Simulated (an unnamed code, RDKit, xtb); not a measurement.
# C5H8Cl2O: which of the isomers drawn lies lowest?

Which of a sample of isomers of C5H8Cl2O is the most stable in the gas at 298.15 K, and what are its properties? The sample is small against all isomers, and the most stable one of this formula need not be in it.

Plan: many cheap relaxations first (GFN2-xTB), then density-functional screening, relaxation at r2SCAN-D4/def2-SVP, vibrations (at GFN2-xTB) and a final energy. The numbers are computed, not measured.

## 1. Candidates

Isomers were taken from a list of plausible structures; this is a sample, not all of them. That gives 4 candidates.

| label | SMILES | spin |
| --- | --- | --- |
| c084 | C=C(O)[C@@H](C)C(Cl)Cl | singlet |
| c156 | C/C(O)=C(/C)C(Cl)Cl | singlet |
| c292 | C/C(O)=C(\C)C(Cl)Cl | singlet |
| c850 | CC(=O)[C@@H](C)C(Cl)Cl | singlet |

Candidates are built by distance geometry, with a force field where one applies, in up to four conformers (letters a to d).

## 2. First filter: tight binding

All 12 starts are relaxed the same way. One of them, c292b (taken from a list of tautomers, embedded by distance geometry and MMFF94), in full:

start.xyz

```xyz
16
c292b
C     -0.078347    -2.356157     0.723231
C     -0.808529    -1.178582     0.147436
C     -0.668640    -0.632562    -1.076410
C      0.134453    -1.354820    -2.145304
C     -1.320922     0.557172    -1.627109
Cl    -1.074326     2.016668    -0.587703
Cl    -3.048263     0.310559    -1.827299
O     -1.578684    -0.566836     1.152562
H     -0.640223    -3.275224     0.408865
H      0.927075    -2.431811     0.367811
H     -0.092997    -2.374002     1.796700
H     -1.929528     0.321685     0.834547
H      0.543403    -2.355317    -1.818271
H     -0.437751    -1.543584    -3.002067
H      0.963921    -0.759985    -2.429359
H     -0.951969     0.861683    -2.635405
```

Started as:

```
$ xtb start.xyz --gfn 2 --opt
```

Standard output (excerpt; [...] marks lines left out):

```text
* xtb version 6.7.1
[...]
          :  # basis functions                  52          :
[...]
          :  # electrons                        48          :
[...]
          :  Hamiltonian                  GFN2-xTB          :
[...]
          :  net charge                          0          :
          :  unpaired electrons                  0          :
[...]
   *** convergence criteria satisfied after 15 iterations ***
[...]
   *** GEOMETRY OPTIMIZATION CONVERGED AFTER 15 ITERATIONS ***
[...]
   *** convergence criteria satisfied after 3 iterations ***
[...]
         ::                     SUMMARY                     ::
         :::::::::::::::::::::::::::::::::::::::::::::::::::::
         :: total energy             -27.941039382650 Eh    ::
         :: gradient norm              0.000635972028 Eh/a0 ::
         :: HOMO-LUMO gap              4.298360030428 eV    ::
         ::.................................................::
         :: SCC energy               -28.190682074588 Eh    ::
         :: -> isotropic ES            0.029423997648 Eh    ::
         :: -> anisotropic ES          0.000191121589 Eh    ::
         :: -> anisotropic XC          0.006934739232 Eh    ::
         :: -> dispersion             -0.013318568522 Eh    ::
         :: repulsion energy           0.249642691938 Eh    ::
         :: add. restraining           0.000000000000 Eh    ::
         :: total charge              -0.000000000000 e     ::
         :::::::::::::::::::::::::::::::::::::::::::::::::::::
[...]
        24        2.0000           -0.3829911             -10.4217 (HOMO)
        25                         -0.2250292              -6.1234 (LUMO)
[...]
     #   Z          covCN         q      C6AA      α(0)
     1   6          3.756    -0.124    22.929     6.827
     2   6          2.820     0.152    24.691     8.142
     3   6          2.987    -0.071    29.755     8.948
     4   6          3.758    -0.116    22.767     6.803
     5   6          3.682     0.135    18.579     6.173
     6  17          1.048    -0.185   104.979    15.675
     7  17          1.048    -0.185   104.989    15.676
     8   8          1.660    -0.370    20.271     6.078
     9   1          0.925     0.063     2.164     2.300
    10   1          0.925     0.063     2.168     2.302
    11   1          0.925     0.077     2.009     2.217
    12   1          0.805     0.317     0.671     1.287
    13   1          0.925     0.060     2.201     2.320
    14   1          0.925     0.049     2.329     2.387
[...]
     #   Z sym  total        # sym  WBO       # sym  WBO       # sym  WBO
 ---------------------------------------------------------------------------
     1   6      3.992 --     2      1.018    11      0.981    10      0.971
                             9      0.968
     2   6      3.943 --     3      1.703     8      1.116     1      1.018
     3   6      3.943 --     2      1.703     5      1.033     4      1.014
                             8      0.121
     4   6      3.994 --     3      1.014    13      0.980    14      0.976
                            15      0.973
     5   6      3.903 --     3      1.033    16      0.970     6      0.927
                             7      0.926
     6  17      1.035 --     5      0.927
     7  17      1.037 --     5      0.926
     8   8      2.171 --     2      1.116    12      0.864     3      0.121
     9   1      0.995 --     1      0.968
[...]
molecular dipole:
                 x           y           z       tot (Debye)
 q only:        0.734      -0.955      -0.256
   full:        0.587      -0.591      -0.572       2.569
molecular quadrupole (traceless):
[...]
          | TOTAL ENERGY              -27.941039382650 Eh   |
          | GRADIENT NORM               0.000635972028 Eh/α |
          | HOMO-LUMO GAP               4.298360030428 eV   |
           -------------------------------------------------
[...]
```

## 3. What the search left

12 of the 12 relaxations converged. 12 distinct structures remain:

| label | start | SMILES after | spin | energy (kcal/mol) |
| --- | --- | --- | --- | --- |
| c850a | drawn | CC(=O)[C@@H](C)C(Cl)Cl | singlet | 0.0 |
| c850c | drawn | CC(=O)[C@@H](C)C(Cl)Cl | singlet | 0.9 |
| c850b | drawn | CC(=O)[C@@H](C)C(Cl)Cl | singlet | 1.1 |
| c850d | drawn | CC(=O)[C@@H](C)C(Cl)Cl | singlet | 2.1 |
| c292b | drawn | C/C(O)=C(\C)C(Cl)Cl | singlet | 3.3 |
| c156b | drawn | C/C(O)=C(/C)C(Cl)Cl | singlet | 4.5 |
| c292a | drawn | C/C(O)=C(\C)C(Cl)Cl | singlet | 4.8 |
| c156a | drawn | C/C(O)=C(/C)C(Cl)Cl | singlet | 5.1 |
| c084c | drawn | C=C(O)[C@@H](C)C(Cl)Cl | singlet | 10.1 |
| c084b | drawn | C=C(O)[C@@H](C)C(Cl)Cl | singlet | 10.5 |
| c084a | drawn | C=C(O)[C@@H](C)C(Cl)Cl | singlet | 10.7 |
| c084d | drawn | C=C(O)[C@@H](C)C(Cl)Cl | singlet | 12.7 |

## 4. Single points on the low minima

A choice of the minima (the low ones first, few conformers of a pattern, up to a cap) and the lowest that fell apart get a single point at r2SCAN-D4/def2-SVP on the tight-binding geometry, and one at HF/STO-3G for comparison. The lowest singlets are also tried as triplets at the same geometry (label ending in t). Within 40 kcal/mol but not screened, among others: c850b, c850d, c084a, c084d. The first, c850a:

input.yaml

```yaml
crystal:
  periodic: [false, false, false]
  atoms:
    - {symbol: C, position_ang: [-1.342095, -0.394612, 0.812460]}
    - {symbol: C, position_ang: [-0.364380, -0.750035, -0.267552]}
    - {symbol: C, position_ang: [1.030416, -0.131564, -0.097199]}
    - {symbol: C, position_ang: [2.001698, -1.250770, 0.288248]}
    - {symbol: C, position_ang: [1.423588, 0.502597, -1.423566]}
    - {symbol: Cl, position_ang: [3.041073, 1.229258, -1.350620]}
    - {symbol: Cl, position_ang: [0.244731, 1.770463, -1.846421]}
    - {symbol: O, position_ang: [-0.618723, -1.472889, -1.193191]}
    - {symbol: H, position_ang: [-2.270775, -0.942628, 0.678790]}
    - {symbol: H, position_ang: [-1.542351, 0.674462, 0.766527]}
    - {symbol: H, position_ang: [-0.916324, -0.616133, 1.789018]}
    - {symbol: H, position_ang: [1.016582, 0.636933, 0.679032]}
    - {symbol: H, position_ang: [1.711552, -1.679932, 1.244031]}
    - {symbol: H, position_ang: [3.013016, -0.862471, 0.371232]}
    - {symbol: H, position_ang: [1.982687, -2.034717, -0.465197]}
    - {symbol: H, position_ang: [1.419844, -0.229061, -2.234012]}
basis:
  gaussian: {orbitals: def2-SVP}
hamiltonian: {xc: r2scan, dispersion: d4}
output: {orbitals: {seedname: orbitals}}
scf: {lower_state_search: off}
```

Started as:

```
$ dft run input.yaml --threads 2 --pin off --max-ram 5220MiB --events-out events.jsonl --progress --plain --runs-dir runs
```

Standard output (excerpt; [...] marks lines left out):

```text
Warning: RAYON_NUM_THREADS=2 ignored (pool sized by the plan → 2); use --threads N
Functional definition: r2SCAN
  name "r2SCAN"
[...]
1787 factors; their error is unknown
[...]
mean field -32388.88678083 eV, -1190.2696352195 hartree, gradient 4.2e-6 eV, S^2 0.000000; 0 other end points of the search recorded, 0 dependent functions left out
reference -32388.88679042 eV, -1190.2696355719 hartree; 40, 40 occupied and 120, 120 virtual orbitals, 1787 factors
Total energy: -32389.01252968 eV, -1190.2742564047 hartree
Checks for a lower state left out: stability, starts, cluster_reference, orbital_swaps, neighbouring_geometries, increment
```

It took 8.7 s on 2 threads of Arm Neoverse N1, shared host; peak memory 0.23 GiB.

Relative energies in kcal/mol, each column from its lowest structure that stays in one piece:

| label | SMILES | spin | GFN2-xTB | HF/STO-3G | r2SCAN-D4/def2-SVP |
| --- | --- | --- | --- | --- | --- |
| c850a | CC(=O)[C@@H](C)C(Cl)Cl | singlet | 0.0 | 0.0 | 0.0 |
| c850c | CC(=O)[C@@H](C)C(Cl)Cl | singlet | 0.9 | 2.0 | 0.6 |
| c156b | C/C(O)=C(/C)C(Cl)Cl | singlet | 4.5 | 14.5 | 10.0 |
| c292b | C/C(O)=C(\C)C(Cl)Cl | singlet | 3.3 | 14.6 | 10.1 |
| c292a | C/C(O)=C(\C)C(Cl)Cl | singlet | 4.8 | 13.9 | 11.3 |
| c156a | C/C(O)=C(/C)C(Cl)Cl | singlet | 5.1 | 15.9 | 12.5 |
| c084b | C=C(O)[C@@H](C)C(Cl)Cl | singlet | 10.5 | 21.2 | 15.9 |
| c084c | C=C(O)[C@@H](C)C(Cl)Cl | singlet | 10.1 | 21.8 | 16.2 |
| c850at | CC(=O)[C@@H](C)C(Cl)Cl | triplet | – | – | 86.3 |
| c156bt | C/C(O)=C(/C)C(Cl)Cl | triplet | – | – | 96.4 |

## 5. Refinement at r2SCAN-D4/def2-SVP

4 candidates are relaxed at r2SCAN-D4/def2-SVP (chosen among the lowest in one piece, one conformer a pattern). The first, c850a:

Changes to input.yaml since step 4:

```diff
@@ -20,5 +20,10 @@
 basis:
-  gaussian: {orbitals: def2-SVP}
-hamiltonian: {xc: r2scan, dispersion: d4}
-output: {orbitals: {seedname: orbitals}}
-scf: {lower_state_search: off}
+  gaussian:
+    orbitals: def2-SVP
+hamiltonian:
+  xc: r2scan
+  dispersion: d4
+scf:
+  lower_state_search: "off"
+relax:
+  f_tol: 0.006
```

Started as:

```
$ dft run input.yaml --threads 2 --pin off --max-ram 5220MiB --events-out events.jsonl --progress --plain --runs-dir runs
```

Standard output (excerpt; [...] marks lines left out):

```text
Warning: RAYON_NUM_THREADS=2 ignored (pool sized by the plan → 2); use --threads N
[...]
[... 2 set-up lines as earlier in the session ...]
[...]
1787 factors; their error is unknown
[...]
mean field -32388.88677933 eV, -1190.2696351645 hartree, gradient 9.9e-6 eV, S^2 0.000000; 0 other end points of the search recorded, 0 dependent functions left out
[...]
reference -32388.88678892 eV, -1190.2696355169 hartree; 40, 40 occupied and 120, 120 virtual orbitals, 1787 factors
relax step   1: F+E_penalty+E_count = -32389.01251860 eV  Δ(F+E_penalty+E_count) = +0.000e0 eV  max|allowed force component| = 6.791e-1 eV/Å  Δτ_max = 0.0000 Å  (19 SCF iters, accepted)
[...]
relax step   3: F+E_penalty+E_count = -32389.06450110 eV  Δ(F+E_penalty+E_count) = -6.538e-3 eV  max|allowed force component| = 1.229e-1 eV/Å  Δτ_max = 0.0472 Å  (22 SCF iters, accepted)
[...]
Atom 7 at    -0.556187    -1.563914    -1.126721 Å, force     0.000091     0.001252     0.000120 eV/Å
Atom 8 at    -2.302829    -0.943087     0.639153 Å, force     0.000516    -0.000125     0.000274 eV/Å
Atom 9 at    -1.576276     0.707209     0.660342 Å, force    -0.000127    -0.000946     0.001315 eV/Å
Atom 10 at    -0.991241    -0.507724     1.805760 Å, force     0.000242    -0.001263    -0.000336 eV/Å
Atom 11 at     1.051445     0.625704     0.703843 Å, force    -0.000379    -0.000269    -0.000190 eV/Å
Atom 12 at     1.739703    -1.751981     1.221512 Å, force     0.000050     0.000338    -0.000659 eV/Å
Atom 13 at     3.058160    -0.868171     0.406194 Å, force     0.000191     0.000336    -0.000185 eV/Å
Atom 14 at     2.048246    -2.033839    -0.509742 Å, force     0.000472     0.000391     0.000350 eV/Å
Atom 15 at     1.321299    -0.190336    -2.236076 Å, force     0.000031    -0.000014     0.000252 eV/Å
Dipole moment:     0.000470    -0.051886     0.533148 e Å
Checks for a lower state left out: stability, starts, cluster_reference, orbital_swaps, neighbouring_geometries, increment
```

It took 1.9 min on 2 threads of Arm Neoverse N1, shared host; peak memory 0.23 GiB.

Energy change by step (eV): 0.0000, -0.0454, -0.0520, -0.0529, -0.0537, -0.0540, -0.0541, -0.0542, -0.0543, -0.0543, -0.0543.

After the run. Bond lengths: C1–C2 1.502 Å, C2–C3 1.543 Å, C3–C4 1.531 Å, C3–C5 1.522 Å, C5–Cl6 1.790 Å, C5–Cl7 1.803 Å, C2–O8 1.212 Å, C1–H9 1.097 Å, C1–H10 1.103 Å, C1–H11 1.103 Å, C3–H12 1.103 Å, C4–H13 1.101 Å, C4–H14 1.099 Å, C4–H15 1.101 Å, C5–H16 1.099 Å. Some angles: C1–C2–C3 116.7°, C1–C2–O8 123.6°, C3–C2–O8 119.6°, C2–C3–C4 108.2°, C2–C3–C5 107.3°, C4–C3–C5 112.5°, C3–C5–Cl6 112.4°, C3–C5–Cl7 109.6°, Cl6–C5–Cl7 110.0°, C2–C1–H9 110.6°.

## 6. The relaxed candidates

| label | spin | r2SCAN-D4/def2-SVP (kcal/mol) | r2SCAN-D4/def2-SVP, relaxed (kcal/mol) | time |
| --- | --- | --- | --- | --- |
| c850a | singlet | 0.0 | 0.0 | 1.9 min |
| c156b | singlet | 10.0 | 9.4 | 6.9 min |
| c292b | singlet | 10.1 | 9.7 | 6.4 min |
| c084b | singlet | 15.9 | 15.2 | 69 s |

c850a: Bond lengths: C1–C2 1.502 Å, C2–C3 1.543 Å, C3–C4 1.531 Å, C3–C5 1.522 Å, C5–Cl6 1.790 Å, C5–Cl7 1.803 Å, C2–O8 1.212 Å, C1–H9 1.097 Å, C1–H10 1.103 Å, C1–H11 1.103 Å, C3–H12 1.103 Å, C4–H13 1.101 Å, C4–H14 1.099 Å, C4–H15 1.101 Å, C5–H16 1.099 Å. Some angles: C1–C2–C3 116.7°, C1–C2–O8 123.6°, C3–C2–O8 119.6°, C2–C3–C4 108.2°, C2–C3–C5 107.3°, C4–C3–C5 112.5°, C3–C5–Cl6 112.4°, C3–C5–Cl7 109.6°, Cl6–C5–Cl7 110.0°, C2–C1–H9 110.6°.

c156b: Bond lengths: C1–C2 1.492 Å, C2–C3 1.361 Å, C3–C4 1.506 Å, C3–C5 1.476 Å, C5–Cl6 1.818 Å, C5–Cl7 1.822 Å, C2–O8 1.355 Å, C1–H9 1.102 Å, C1–H10 1.102 Å, C1–H11 1.095 Å, O8–H12 0.969 Å, C4–H13 1.104 Å, C4–H14 1.104 Å, C4–H15 1.100 Å, C5–H16 1.093 Å. Some angles: C1–C2–C3 128.6°, C1–C2–O8 110.0°, C3–C2–O8 121.4°, C2–C3–C4 121.4°, C2–C3–C5 121.4°, C4–C3–C5 117.2°, C3–C5–Cl6 111.2°, C3–C5–Cl7 111.9°, Cl6–C5–Cl7 108.3°, C2–C1–H9 109.0°.

c292b: Bond lengths: C1–C2 1.492 Å, C2–C3 1.364 Å, C3–C4 1.505 Å, C3–C5 1.485 Å, C5–Cl6 1.827 Å, C5–Cl7 1.832 Å, C2–O8 1.347 Å, C1–H9 1.102 Å, C1–H10 1.094 Å, C1–H11 1.102 Å, O8–H12 0.971 Å, C4–H13 1.097 Å, C4–H14 1.105 Å, C4–H15 1.105 Å, C5–H16 1.095 Å. Some angles: C1–C2–C3 126.4°, C1–C2–O8 110.0°, C3–C2–O8 123.6°, C2–C3–C4 125.3°, C2–C3–C5 120.8°, C4–C3–C5 114.0°, C3–C5–Cl6 113.3°, C3–C5–Cl7 113.5°, Cl6–C5–Cl7 107.7°, C2–C1–H9 109.4°.

c084b: Bond lengths: C1–C2 1.344 Å, C2–C3 1.511 Å, C3–C4 1.531 Å, C3–C5 1.537 Å, C5–Cl6 1.793 Å, C5–Cl7 1.794 Å, C2–O8 1.357 Å, C1–H9 1.095 Å, C1–H10 1.090 Å, O8–H11 0.968 Å, C3–H12 1.103 Å, C4–H13 1.100 Å, C4–H14 1.101 Å, C4–H15 1.098 Å, C5–H16 1.099 Å. Some angles: C1–C2–C3 123.6°, C1–C2–O8 124.4°, C3–C2–O8 112.0°, C2–C3–C4 112.2°, C2–C3–C5 114.1°, C4–C3–C5 110.4°, C3–C5–Cl6 113.1°, C3–C5–Cl7 111.6°, Cl6–C5–Cl7 110.4°, C2–C1–H9 121.4°.

## 7. Harmonic analysis of the finalists

The lowest few in one piece go on as finalists. In this search the thermal terms come from GFN2-xTB at its own nearest minimum. The first, c850a:

start.xyz

```xyz
16
c850a
C     -1.377161    -0.371091     0.782031
C     -0.344526    -0.776240    -0.230802
C      1.058253    -0.150996    -0.079966
C      2.042163    -1.267114     0.280255
C      1.398874     0.521119    -1.402604
Cl     3.058420     1.192645    -1.419768
Cl     0.202194     1.826718    -1.741832
O     -0.556187    -1.563914    -1.126721
H     -2.302829    -0.943087     0.639153
H     -1.576276     0.707209     0.660342
H     -0.991241    -0.507724     1.805760
H      1.051445     0.625704     0.703843
H      1.739703    -1.751981     1.221512
H      3.058160    -0.868171     0.406194
H      2.048246    -2.033839    -0.509742
H      1.321299    -0.190336    -2.236076
```

Started as:

```
$ xtb start.xyz --gfn 2 --ohess tight
```

Standard output (excerpt; [...] marks lines left out):

```text
* xtb version 6.7.1
[...]
          :  # basis functions                  52          :
[...]
          :  # electrons                        48          :
[...]
          :  Hamiltonian                  GFN2-xTB          :
[...]
          :  net charge                          0          :
          :  unpaired electrons                  0          :
[...]
   *** convergence criteria satisfied after 14 iterations ***
[...]
   *** GEOMETRY OPTIMIZATION CONVERGED AFTER 9 ITERATIONS ***
[...]
   *** convergence criteria satisfied after 3 iterations ***
[...]
         ::                     SUMMARY                     ::
         :::::::::::::::::::::::::::::::::::::::::::::::::::::
         :: total energy             -27.946375785658 Eh    ::
         :: gradient norm              0.000176569839 Eh/a0 ::
         :: HOMO-LUMO gap              3.911046758786 eV    ::
         ::.................................................::
         :: SCC energy               -28.186269562550 Eh    ::
         :: -> isotropic ES            0.034929839238 Eh    ::
         :: -> anisotropic ES          0.000142205979 Eh    ::
         :: -> anisotropic XC          0.008360102109 Eh    ::
         :: -> dispersion             -0.013252171073 Eh    ::
         :: repulsion energy           0.239893776893 Eh    ::
         :: add. restraining           0.000000000000 Eh    ::
         :: total charge               0.000000000000 e     ::
         :::::::::::::::::::::::::::::::::::::::::::::::::::::
[...]
        24        2.0000           -0.4140449             -11.2667 (HOMO)
        25                         -0.2703176              -7.3557 (LUMO)
[...]
molecular dipole:
                 x           y           z       tot (Debye)
 q only:       -0.051      -0.366       1.205
   full:       -0.023      -0.145       1.124       2.880
molecular quadrupole (traceless):
[...]
          | TOTAL ENERGY              -27.946375786028 Eh   |
          | TOTAL ENTHALPY            -27.815758658354 Eh   |
          | TOTAL FREE ENERGY         -27.862704272743 Eh   |
          | GRADIENT NORM               0.000179352533 Eh/α |
[...]
```

## 8. Zero-point energy and free-energy terms

As xtb prints them, at 298.15 K, with its own treatment of low modes:

| label | SMILES | spin | lowest mode (cm⁻¹) | zero-point (kcal/mol) | G − E (kcal/mol) |
| --- | --- | --- | --- | --- | --- |
| c850a | CC(=O)[C@@H](C)C(Cl)Cl | singlet | 32 | 75.1 | 52.5 |
| c156b | C/C(O)=C(/C)C(Cl)Cl | singlet | 35 | 74.8 | 52.2 |
| c292b | C/C(O)=C(\C)C(Cl)Cl | singlet | 119i | 74.5 | 52.2 |
| c084b | C=C(O)[C@@H](C)C(Cl)Cl | singlet | 32 | 75.2 | 53.1 |

c292b keeps an imaginary mode, so the thermal terms were not taken at a true minimum.

## 9. Energies at the top level

Each finalist gets a single point at CCSD(T)/def2-SVP + MP2/def2-TZVPP - MP2/def2-SVP.

c850a, CCSD(T)/def2-SVP:

input.yaml

```yaml
crystal:
  periodic: [false, false, false]
  atoms:
    - {symbol: C, position_ang: [-1.377161, -0.371091, 0.782031]}
    - {symbol: C, position_ang: [-0.344526, -0.776240, -0.230802]}
    - {symbol: C, position_ang: [1.058253, -0.150996, -0.079966]}
    - {symbol: C, position_ang: [2.042163, -1.267114, 0.280255]}
    - {symbol: C, position_ang: [1.398874, 0.521119, -1.402604]}
    - {symbol: Cl, position_ang: [3.058420, 1.192645, -1.419768]}
    - {symbol: Cl, position_ang: [0.202194, 1.826718, -1.741832]}
    - {symbol: O, position_ang: [-0.556187, -1.563914, -1.126721]}
    - {symbol: H, position_ang: [-2.302829, -0.943087, 0.639153]}
    - {symbol: H, position_ang: [-1.576276, 0.707209, 0.660342]}
    - {symbol: H, position_ang: [-0.991241, -0.507724, 1.805760]}
    - {symbol: H, position_ang: [1.051445, 0.625704, 0.703843]}
    - {symbol: H, position_ang: [1.739703, -1.751981, 1.221512]}
    - {symbol: H, position_ang: [3.058160, -0.868171, 0.406194]}
    - {symbol: H, position_ang: [2.048246, -2.033839, -0.509742]}
    - {symbol: H, position_ang: [1.321299, -0.190336, -2.236076]}
basis:
  gaussian: {orbitals: def2-SVP}
correlation: {method: ccsd_t, frozen_orbitals: {C: 1, Cl: 5, H: 0, O: 1}}
```

Started as:

```
$ dft run input.yaml --threads 2 --pin off --max-ram 5220MiB --events-out events.jsonl --progress --plain --runs-dir runs
```

Standard output (excerpt; [...] marks lines left out):

```text
Warning: RAYON_NUM_THREADS=2 ignored (pool sized by the plan → 2); use --threads N
Functional definition: HF
  name "HF"
[...]
1598 factors; integrals over basis functions are off by at most 1.2e-3 eV
[...]
mean field -32309.80724267 eV, -1187.3635157942 hartree, gradient 1.8e-6 eV, S^2 0.000000; 0 other end points of the search recorded, 0 dependent functions left out
16 core orbitals not correlated: weight in the atoms' cores, before any rotation towards them, 1.000 or more for the frozen orbitals, at most 0.000 for the correlated occupied ones
reference -32309.80724267 eV, -1187.3635157942 hartree; 24, 24 occupied and 120, 120 virtual orbitals, 1598 factors
second order -31.27457512 eV of doubles, -0.00000000 eV of singles
cycle   1  -32.26517033 eV  change   -9.9e-1 eV  update   1.3e-1
[...]
cycle   9  -33.27723872 eV  change   -3.6e-5 eV  update   3.1e-5
perturbative correction -1.05941959 eV, -0.0389329519 hartree
Total energy: -32344.14390098 eV, -1188.6253647127 hartree
```

Wall time 3.1 min (2 threads of Arm Neoverse N1, shared host); peak memory 1.7 GiB.

[end of part 1 of 2]
